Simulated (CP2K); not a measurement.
# GaNH2F2 (SMILES [NH2][Ga]([F])[F]) at SCS-MP2/ccGRB-D (density fitting, core potential, ngrids 5, wfc cutoff 200 Ry), part 2 of 2

CP2K 2026.2.

## (3) The distorted shape

Contents of molecule.xyz:

```xyz
6

N     -0.243176     0.872584    -0.263783
Ga     0.272404    -0.772132    -0.079201
F      1.648080    -1.118907     0.893587
F     -0.512702    -2.035754    -0.814004
H     -0.017205     1.683244     0.410758
H     -1.114681     1.176365    -0.538284
```

Contents of mol.inp:

```
&FORCE_EVAL
  METHOD Quickstep
  &DFT
    BASIS_SET_FILE_NAME BASIS_ccGRB_UZH
    POTENTIAL_FILE_NAME POTENTIAL_UZH
    AUTO_BASIS RI_AUX MEDIUM
    &QS
      METHOD GPW
      EPS_DEFAULT 1.0E-10
    &END QS
    &MGRID
      CUTOFF 400
      REL_CUTOFF 50
      NGRIDS 5
    &END MGRID
    &POISSON
      PERIODIC NONE
      POISSON_SOLVER MULTIPOLE
    &END POISSON
    &SCF
      SCF_GUESS ATOMIC
      EPS_SCF 1.0E-06
      MAX_SCF 80
      ADDED_MOS 3
      &DIAGONALIZATION
        ALGORITHM STANDARD
      &END DIAGONALIZATION
      &MIXING
        METHOD DIRECT_P_MIXING
        ALPHA 0.4
      &END MIXING
    &END SCF
    &XC
      &XC_FUNCTIONAL NONE
      &END XC_FUNCTIONAL
      &HF
        FRACTION 1
        &SCREENING
          EPS_SCHWARZ 1.0E-09
        &END SCREENING
        &MEMORY
          MAX_MEMORY 1050
        &END MEMORY
      &END HF
      &WF_CORRELATION
        &RI_MP2
        &END RI_MP2
        SCALE_S 1.2
        SCALE_T 0.333333
        MEMORY 900
        &INTEGRALS
          ERI_METHOD GPW
          &WFC_GPW
            CUTOFF 200
            REL_CUTOFF 35
          &END WFC_GPW
        &END INTEGRALS
      &END WF_CORRELATION
    &END XC
    &PRINT
      &MOMENTS
        PERIODIC F
        REFERENCE COM
        MAX_MOMENT 1
      &END MOMENTS
      &MO ON
        ENERGIES T
        OCCUPATION_NUMBERS T
        NDIGITS 6
        &EACH
          QS_SCF 0
        &END EACH
        ADD_LAST NUMERIC
      &END MO
      &HIRSHFELD OFF
      &END HIRSHFELD
    &END PRINT
  &END DFT
  &SUBSYS
    &CELL
      ABC 9.8 10.7 8.7
      PERIODIC NONE
    &END CELL
    &TOPOLOGY
      COORD_FILE_NAME molecule.xyz
      COORD_FILE_FORMAT XYZ
      &CENTER_COORDINATES
      &END CENTER_COORDINATES
    &END TOPOLOGY
    &KIND N
      BASIS_SET ccGRB-D-q5
      POTENTIAL GTH-PBE0-q5
    &END KIND
    &KIND Ga
      BASIS_SET ccGRB-D-q13
      POTENTIAL GTH-PBE0-q13
    &END KIND
    &KIND F
      BASIS_SET ccGRB-D-q7
      POTENTIAL GTH-PBE0-q7
    &END KIND
    &KIND H
      BASIS_SET ccGRB-D-q1
      POTENTIAL GTH-PBE0-q1
    &END KIND
  &END SUBSYS
&END FORCE_EVAL

&GLOBAL
  PROJECT_NAME mol
  RUN_TYPE ENERGY
  PRINT_LEVEL MEDIUM
&END GLOBAL
```

Command:

```bash
OMP_NUM_THREADS=1 cp2k.psmp -i mol.inp > mol.out 2>&1
```

Output:

```text
CP2K| version string:                                       CP2K version 2026.2
 CP2K| Input file name                                                   mol.inp

 GLOBAL| Basis set file name                                     BASIS_ccGRB_UZH
 GLOBAL| Potential file name                                       POTENTIAL_UZH
 GLOBAL| Coordinate file name                                       molecule.xyz
 GLOBAL| Method name                                                        CP2K
 GLOBAL| Project name                                                        mol
 GLOBAL| Run type                                                         ENERGY
 GLOBAL| FFT library                                                       FFTW3
 GLOBAL| Diagonalization library                                       ScaLAPACK
 GLOBAL| Global print level                                               MEDIUM
 GLOBAL| Total number of message passing processes                             1
 GLOBAL| Number of threads for this process                                    1
 GLOBAL| CPU model name                                 Intel(R) Xeon(R) 6975P-C

 CELL| Volume [angstrom^3]:                                           912.282000
 CELL| Vector a [angstrom]:       9.800     0.000     0.000   |a| =     9.800000
 CELL| Vector b [angstrom]:       0.000    10.700     0.000   |b| =    10.700000
 CELL| Vector c [angstrom]:       0.000     0.000     8.700   |c| =     8.700000
 CELL| Angle (b,c), alpha [degree]:                                    90.000000
 CELL| Angle (a,c), beta  [degree]:                                    90.000000
 CELL| Angle (a,b), gamma [degree]:                                    90.000000
 CELL| Numerically orthorhombic:                                             YES
 CELL| Periodicity                                                          NONE

 GENERATE|  Preliminary Number of Bonds generated:                             0
 GENERATE|  Achieved consistency in connectivity generation.

 PW_GRID| Information for grid number                                          1
 PW_GRID| Cutoff [a.u.]                                                     27.8
 PW_GRID| spherical cutoff:                                                   NO
 PW_GRID|   Bounds   1              0      49                Points:          50
 PW_GRID|   Bounds   2              0      49                Points:          50
 PW_GRID|   Bounds   3              0      49                Points:          50
 PW_GRID| Volume element (a.u.^3)  0.4925E-01     Volume (a.u.^3)      6156.3842
 PW_GRID| Grid span                                                    HALFSPACE

 DFT| Spin restricted Kohn-Sham (RKS) calculation                            RKS
 DFT| Multiplicity                                                             1
 DFT| Number of spin states                                                    1
 DFT| Charge                                                                   0
 DFT| Self-interaction correction (SIC)                                       NO
 DFT| Cutoffs: density                                              1.000000E-10
 DFT|          gradient                                             1.000000E-10
 DFT|          tau                                                  1.000000E-10
 DFT|          cutoff_smoothing_range                               0.000000E+00
 DFT| XC density smoothing                                                  NONE
 DFT| XC derivatives                                                          PW

 FUNCTIONAL| NO EXCHANGE-CORRELATION FUNCTIONAL USED.

 QS| Method:                                                                 GPW
 QS| Density plane wave grid type                        NON-SPHERICAL FULLSPACE
 QS| Number of grid levels:                                                    5
 QS| Density cutoff [a.u.]:                                                200.0
 QS| Multi grid cutoff [a.u.]: 1) grid level                               200.0
 QS|                           2) grid level                                66.7
 QS|                           3) grid level                                22.2
 QS|                           4) grid level                                 7.4
 QS|                           5) grid level                                 2.5
 QS| Grid level progression factor:                                          3.0
 QS| Relative density cutoff [a.u.]:                                        25.0
 QS| Interaction thresholds: eps_pgf_orb:                                1.0E-05
 QS|                         eps_filter_matrix:                          0.0E+00
 QS|                         eps_core_charge:                            1.0E-12
 QS|                         eps_rho_gspace:                             1.0E-10
 QS|                         eps_rho_rspace:                             1.0E-10
 QS|                         eps_gvg_rspace:                             1.0E-05
 QS|                         eps_ppl:                                    1.0E-02
 QS|                         eps_ppnl:                                   1.0E-07

 ATOMIC KIND INFORMATION

  1. Atomic kind: N                                     Number of atoms:       1

     Orbital Basis Set                                                ccGRB-D-q5

       Number of orbital shell sets:                                           2
       Number of orbital shells:                                               5
[... 198 lines left out ...]
  Step     Update method      Time    Convergence         Total energy    Change
[... 1 line left out ...]
  Decoupling Energy:                                               0.0000076500
[... 2 lines left out ...]
  Decoupling Energy:                                               0.0001815590
[... 1 line left out ...]
  Decoupling Energy:                                               0.0003616045
[... 1 line left out ...]
  Decoupling Energy:                                               0.0004710257
[... 1 line left out ...]
  Decoupling Energy:                                               0.0005282343
[... 1 line left out ...]
  Decoupling Energy:                                               0.0005554161
[... 1 line left out ...]
  Decoupling Energy:                                               0.0005668586
[... 1 line left out ...]
  Decoupling Energy:                                               0.0005705591
[... 1 line left out ...]
  Decoupling Energy:                                               0.0005606041
[... 1 line left out ...]
  Decoupling Energy:                                               0.0005605922
[... 1 line left out ...]
  Decoupling Energy:                                               0.0005606621
[... 1 line left out ...]
  Decoupling Energy:                                               0.0005605932
[... 1 line left out ...]
  Decoupling Energy:                                               0.0005605605
[... 1 line left out ...]
  Decoupling Energy:                                               0.0005605458
[... 1 line left out ...]
  Decoupling Energy:                                               0.0005605452
[... 1 line left out ...]
  Decoupling Energy:                                               0.0005605438
[... 2 lines left out ...]
  *** SCF run converged in    16 steps ***
[... 8 lines left out ...]
  Core Hamiltonian energy:                                     73.64045190951860
  Hartree energy:                                              70.42232652296315
  Exchange-correlation energy:                                  0.00000000000000
  Hartree-Fock Exchange energy:                               -19.62087367053875
[... 1 line left out ...]
  Total energy:                                              -131.95833997801225
[... 1 line left out ...]
 MO| EIGENVALUES AND OCCUPATION NUMBERS
 MO|
 MO|  Index      Eigenvalue [a.u.]        Eigenvalue [eV]             Occupation
 MO|      1              -1.577255             -42.919303               2.000000
 MO|      2              -1.550280             -42.185259               2.000000
 MO|      3              -1.172423             -31.903257               2.000000
[... 16 lines of this table left out ...]
 MO|     20               0.185029               5.034899               0.000000
 MO| Sum:                                                              34.000000
 MO| E(Fermi):           -0.440801 a.u.        -11.994799 eV
 MO| Band gap:            0.546987 a.u.         14.884267 eV

 !-----------------------------------------------------------------------------!
                     Mulliken Population Analysis

 #  Atom  Element  Kind  Atomic population                           Net charge
       1     N        1          5.389243                             -0.389243
       2     Ga       2         11.800904                              1.199096
       3     F        3          7.561348                             -0.561348
       4     F        3          7.539721                             -0.539721
       5     H        4          0.847521                              0.152479
       6     H        4          0.861263                              0.138737
 # Total charge                             34.000000                  0.000000

 !-----------------------------------------------------------------------------!

 ELECTRIC/MAGNETIC MOMENTS
  Reference Point [Bohr]              9.30568918      8.93635746      8.02548548
  Charges
    Electronic=    -34.00000000    Core=    34.00000000    Total=     0.00000000
  Dipoles are based on the traditional operator.
  Dipole moment [Debye]
    X= -0.1659148E+01 Y=  0.2886581E+01 Z=  0.7606624E-01  Total=      3.3303011

 MP2 section
 -----------

  Used number of processes per group:                                          1
  Maximum allowed memory usage per MPI process:                       900.00 MiB
  GPW_INFO| Density cutoff [a.u.]:                                         100.0
  GPW_INFO| Relative density cutoff [a.u.]:                                 17.5
  RI_INFO| Cholesky decomposition group size:                                  1
  RI_INFO| Number of groups for auxiliary basis functions                      1

  RI_INFO| RI metric:                                                    COULOMB
  RI_INFO| Number of auxiliary basis functions:                              337
  GENERAL_INFO| Number of basis functions:                                    67
  GENERAL_INFO| Number of occupied orbitals:                                  17
  GENERAL_INFO| Number of virtual orbitals:                                   50
  RI_INFO| Total memory for (ia|K) integrals:                           2.19 MiB
  RI_INFO| Minimum available memory per MPI process:                  835.00 MiB
  RI_INFO| Minimum required memory per MPI process:                     6.06 MiB
  RI_INFO| Group size for integral replication:                                1
 Start loop run
  RI_INFO| Block size:                                                         4
  RI_INFO| Percentage of ij pairs communicated with block size 1:           47.7
  Percentage of finished loop:     10                   . Minutes left:  9.1478E-04
  Percentage of finished loop:     20                   . Minutes left:  4.3260E-04
  Percentage of finished loop:     30                   . Minutes left:  2.7658E-04
  Percentage of finished loop:     40                   . Minutes left:  1.9447E-04
  Percentage of finished loop:     50                   . Minutes left:  1.4655E-04
  Percentage of finished loop:     60                   . Minutes left:  1.0571E-04
  Percentage of finished loop:     70                   . Minutes left:  7.3218E-05
  Percentage of finished loop:     80                   . Minutes left:  4.5748E-05
  Percentage of finished loop:     90                   . Minutes left:  2.1855E-05
  Percentage of finished loop:    100                   . Minutes left:  2.6253E-06

  Total MP2 Time=                                                      56.194107
  MP2 Coulomb Energy =                                         -0.43605374649131
  MP2 Exchange Energy =                                         0.27490678441249
  MP2 Energy SO component (singlet) =                          -0.43605374649131
  MP2 Energy SS component (triplet) =                          -0.16114696207882
  Scaling factor SO                 =                           1.20000000000000
  Scaling factor SS                 =                           0.33333300000000
  Second order perturbation energy  =                          -0.57698009610019

 ENERGY| Total FORCE_EVAL ( QS ) energy [hartree]           -132.535320074112434

 MEMORY| Estimated peak process memory [MiB]                                 836

 -------------------------------------------------------------------------------
 ----                             MULTIGRID INFO                            ----
 -------------------------------------------------------------------------------
 count for grid        1:          19572          cutoff [a.u.]          200.00
 count for grid        2:           8903          cutoff [a.u.]           66.67
 count for grid        3:           4802          cutoff [a.u.]           22.22
 count for grid        4:           1513          cutoff [a.u.]            7.41
 count for grid        5:             40          cutoff [a.u.]            2.47
 total gridlevel count  :          34830

 -------------------------------------------------------------------------------
 -                                                                             -
 -                                T I M I N G                                  -
 -                                                                             -
 -------------------------------------------------------------------------------
 SUBROUTINE                       CALLS  ASD         SELF TIME        TOTAL TIME
                                MAXIMUM       AVERAGE  MAXIMUM  AVERAGE  MAXIMUM
 CP2K                                 1  1.0    0.037    0.037   63.604   63.604
 qs_energies                          1  2.0    0.000    0.000   63.249   63.249
 mp2_main                             1  3.0    0.000    0.000   56.196   56.196
 mp2_gpw_main                         1  4.0    0.000    0.000   56.194   56.194
 mp2_ri_gpw_compute_in                1  5.0    0.001    0.001   56.179   56.179
 fft_wrap_pw1pw2                   8289 10.4    0.036    0.036   43.875   43.875
 fft_wrap_pw1pw2_100               2698 11.4    0.510    0.510   38.205   38.205
 mp2_ri_gpw_compute_in_loop           1  6.0    0.002    0.002   28.931   28.931
 mp2_eri_3c_integrate_gpw           337  7.0    0.004    0.004   28.538   28.538
 fft3d_s                           8290 12.4   28.113   28.113   28.143   28.143
 get_2c_integrals                     1  6.0    0.000    0.000   27.247   27.247
 compute_2c_integrals                 1  7.0    0.000    0.000   27.245   27.245
 compute_2c_integrals_loop_lm         1  8.0    0.000    0.000   27.245   27.245
 mp2_eri_2c_integrate_gpw             1  9.0    0.215    0.215   27.245   27.245
 calc_potential_gpw                 674  9.5    0.004    0.004   18.755   18.755
 -------------------------------------------------------------------------------

 -------------------------------------------------------------------------------
```

It took 65 s on 1 thread of Intel Xeon 6975P-C (Granite Rapids), shared host; peak memory 0.81 GiB.

## (4) Results

What follows sums up all 2 parts.

Level: SCS-MP2/ccGRB-D (density fitting, core potential, ngrids 5, wfc cutoff 200 Ry).

```
                                                                quantity          value
                                               first shape: total energy  -132.55617 Eh
    first shape: dipole moment (of the density that the program reports)         3.63 D
                        first shape: HOMO energy (Hartree–Fock orbitals)      -12.01 eV
                        first shape: LUMO energy (Hartree–Fock orbitals)        2.55 eV
                      first shape: HOMO–LUMO gap (Hartree–Fock orbitals)       14.55 eV
                                         first shape: correlation energy     -579.6 mEh
                                           distorted shape: total energy  -132.53532 Eh
distorted shape: dipole moment (of the density that the program reports)         3.33 D
                    distorted shape: HOMO energy (Hartree–Fock orbitals)      -11.99 eV
                    distorted shape: LUMO energy (Hartree–Fock orbitals)        2.89 eV
                  distorted shape: HOMO–LUMO gap (Hartree–Fock orbitals)       14.88 eV
                                     distorted shape: correlation energy     -577.0 mEh
                                  energy change with the atoms displaced       0.567 eV
```

What this shows: With the atoms displaced the energy rises by 0.57 eV (13.1 kcal/mol). The first shape isn't relaxed at this level, so the change isn't measured from a minimum.
